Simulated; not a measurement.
# CsHO: the cost of one run

Program: the Python package of the program. The levels of theory stand in the script. These are calculated values, not measurements.

**1. Starting point**

Symmetry: Cmc2_1, No. 36, orthorhombic system. The conventional cell has a = 4.322 Å, b = 11.383 Å, c = 4.504 Å, α = 90.00°, β = 90.00°, γ = 90.00°. Around Cs (site symmetry m) lie 4 H at 2.97 to 2.98 Å and 7 O at 3.08 to 3.40 Å. H (site symmetry m) has 1 O at 0.98 Å as nearest neighbours. O (site symmetry m) has 1 H at 0.98 Å as nearest neighbours.

The script holds or builds the structure itself.

**2. Script**

Contents of csho.py:

```python
'''One structure of CsHO under several functionals.'''

from dataclasses import dataclass

import dft as az


@dataclass(frozen=True)
class Options:
    filling: str = 'fixed'
    kgrid: tuple[int, ...] = (4, 4, 3)


cfg = Options()

system = (
    az.Lattice.from_parameters(4.32229, 11.38267, 4.50427, alpha=90, beta=90, gamma=90)
    .space_group(36, hermann_mauguin='Cmc21')
    .atom('Cs', (0.5, 0.63837, 0.73669))
    .atom('H', (0.5, 0.96699, 0.6076))
    .atom('O', (0.5, 0.90834, 0.76542))
    .primitive()
)

job = (
    system.calculation()
    .occupations(cfg.filling)
    .scf(algorithm='direct_min')
    .pseudopotentials('nc')
    .kpoints(*cfg.kgrid, shift=0.5)
    .initial_density(normalization='cell')
    .stress()
)

rows = []
for value in ['lda', 'blyp', 'pbesol']:
    summary = job.functional(value).run(threads=1).report
    rows.append((value, summary['free_energy_ev'] / len(summary['lattice']['sites']), summary['n_iterations'], sum(summary['stress_gpa'][i][i] for i in range(3)) / 3, summary['n_kpoints']))

print('  functional   F/atom (eV)    iterations       P (GPa)      k-points')
for row in rows:
    print(f'{str(row[0]):>12s}  {row[1]:12.5f}  {row[2]:12d}  {row[3]:12.3f}  {row[4]:12d}')
```

**3. Launch**

Started as:

```console
> python csho.py
```

Q: Estimate wall time and peak memory on 1 thread of Arm Neoverse V2, shared host.

About 2.1 min, with a peak of 0.63 GiB.
